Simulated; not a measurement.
# Tl2Se: what a guessed cell relaxes into, part 3 of 3

Where does this trial cell of Tl2Se go when cell and atoms are let free?

DFT PBE, scalar-relativistic, plane waves, PAW. Earlier steps stand in the parts before.

### 4 Relaxing again on a mesh for the new cell

Contents of input.yaml:

```yaml
crystal:
  lattice:
    - [4.2246089878, 0.0, 0.0]
    - [0.0, 4.2246089878, 0.0]
    - [0.0, 0.0, 6.4751051162]
  atoms:
    - { symbol: Tl, position: [0.0, 0.0, 0.0] }
    - { symbol: Tl, position: [0.5, 0.5, 0.5] }
    - { symbol: Se, position: [0.0, 0.0, 0.5] }
basis:
  ecutwfc: 420
kpoints:
  mp_grid: { grid: [12, 12, 8] }
hamiltonian:
  xc: pbe
scf:
  occupations: { method: gaussian, width: 0.1 }
output:
  forces: true
  stress: true
  eigenvalues: true
relax:
  adjacent_minimum: "off"
  f_tol: 0.01
  max_steps: 80
  cell: { stress_tol: 0.05 }
```

Launch:

```console
> dft run input.yaml --threads 1 --pin off --max-ram 2048MiB --backend cpu --events-out ev --progress --plain --runs-dir out
```

The log of the run, cut to the lines that bear on the results:

```text
Warning: RAYON_NUM_THREADS=1 ignored (pool sized by the plan → 1); use --threads N
[...]
Pseudopotentials: kind: paw
Pseudopotential: Tl, paw, valence charge 13, recommended cutoff 420 eV (normal), Tl.paw
Pseudopotential: Se, paw, valence charge 16, recommended cutoff 420 eV (normal), Se.paw
Functional definition: PBE
[...]
Crystal: 3 atoms, lattice volume = 115.563 Å³
[...]
  F+E_penalty+E_count = -28357.54086825 eV   max|allowed force component| = 1.038e-28 eV/Å   (the final SCF, on the basis selected at the relaxed cell)
  cell:  # Å, volume = 115.7412 Å³
    - [4.228321964690742, 0.0, 0.0]
    - [0.0, 4.228321964690742, 0.0]
    - [0.0, 0.0, 6.473687623647849]
  atoms:
    - { symbol: Tl, position: [-1.0387972604667558e-37, -7.419980431905398e-38, 0.0] }
    - { symbol: Tl, position: [0.49999999999999994, 0.49999999999999994, 0.5] }
    - { symbol: Se, position: [-5.045586693695671e-37, -2.967992172762159e-38, 0.5] }
```

Wall time 53 s (1 thread of Arm Neoverse V2, shared host); peak memory 0.59 GiB.

Step by step:

```
step  E - E(step 1) (eV/cell)  largest force component (eV/Å)  pressure (GPa)  volume (Å³)
   1                   0.0000                          0.0000            0.04       115.56
   2                   0.0000                          0.0000            0.01       115.74
   3                  -0.0001                          0.0000            0.01       115.74
```

Step 1 is the start. Step 3 repeats the geometry before it on a plane-wave basis chosen anew for that cell, so its energy need not be comparable with the rows above.

|  | before | after | change |
| --- | --- | --- | --- |
| a (Å) | 4.225 | 4.228 | +0.1 % |
| b (Å) | 4.225 | 4.228 | +0.1 % |
| c (Å) | 6.475 | 6.474 | 0.0 % |
| volume (Å³/atom) | 38.52 | 38.58 | +0.2 % |
| shortest distance (Å) | 2.987 | 2.990 | +0.1 % |
| space group (0.01 Å) | P4/mmm | P4/mmm | same |

Forces and stress were held to the start's 16 operations: a distortion of lower symmetry was not tested.

### 5 Changing settings: mp_grid.grid [15, 15, 10]

Contents of input.yaml:

```yaml
crystal:
  lattice:
    - [4.2283219647, 0.0, 0.0]
    - [0.0, 4.2283219647, 0.0]
    - [0.0, 0.0, 6.4736876236]
  atoms:
    - { symbol: Tl, position: [0.0, 0.0, 0.0] }
    - { symbol: Tl, position: [0.5, 0.5, 0.5] }
    - { symbol: Se, position: [0.0, 0.0, 0.5] }
basis:
  ecutwfc: 420
kpoints:
  mp_grid: { grid: [15, 15, 10] }
hamiltonian:
  xc: pbe
scf:
  occupations: { method: gaussian, width: 0.1 }
output:
  forces: true
  eigenvalues: true
  stress: true
```

Launch:

```console
> dft run input.yaml --threads 1 --pin off --max-ram 2048MiB --backend cpu --events-out ev --progress --plain --runs-dir out
```

The log of the run, cut to the lines that bear on the results:

```text
Warning: RAYON_NUM_THREADS=1 ignored (pool sized by the plan → 1); use --threads N
[...]
[... 4 set-up lines as earlier in the session ...]
[...]
Crystal: 3 atoms, lattice volume = 115.741 Å³
[...]
Fermi energy:    5.877507 eV
[...]
--- Forces (eV/Å), atoms counted from 1 ---
  atom   1  Tl    -0.00000000     0.00000000     0.00000000
  atom   2  Tl     0.00000000    -0.00000000    -0.00000000
  atom   3  Se     0.00000000     0.00000000     0.00000000
[...]
--- Stress (GPa, compression-positive) ---
        0.074048       0.000000      -0.000000
        0.000000       0.074048      -0.000000
       -0.000000      -0.000000      -0.030904
  P = ⅓ Tr σ = 0.0391 GPa (0.391 kbar)
--- Band table (eV; the first three rows and the last of 216) ---
[... band rows left out ...]
[...]
```

Run time: 26 s. Hardware: 1 thread of Arm Neoverse V2, shared host; peak memory 0.68 GiB.

| run | ending | energy change | pressure (GPa) | gap (eV) | force (eV/Å) | cycles | time |
| --- | --- | --- | --- | --- | --- | --- | --- |
| step 4 | converged | 0 | 0.0 | 0.00 | 0.00 | - | 53 s |
| variant | converged | +1.6 meV/atom | 0.0 | 0.00 | 0.00 | 7 | 26 s |

Changing the k-point mesh moves the energy by +1.6 meV/atom. Sampling errors of the energy have no fixed sign.

### 6 Results

The summary covers parts 1 to 3. Changes of volume or cell count from the first structure of part 1.

| quantity | value |
| --- | --- |
| symmetry at the end (tolerance 0.05 Å) | space group P4/mmm (No. 123) |
| conventional cell | a = 4.228 Å, b = 4.228 Å, c = 6.474 Å, α = 90.00°, β = 90.00°, γ = 90.00° |
| volume | 38.58 Å³/atom |
| energy over the elements | -0.05 eV/atom |
| gap on the mesh | none (metal) |

The space group P4/mmm (No. 123) is kept, and the volume per atom shrinks by 8.5 % from the first guess. A negative formation energy is needed for stability but isn't enough; other structures and compounds were not set against it here. No finished test with a distortion of lower symmetry is shown, so the end may be a saddle point. The runs treat Tl without spin-orbit coupling.
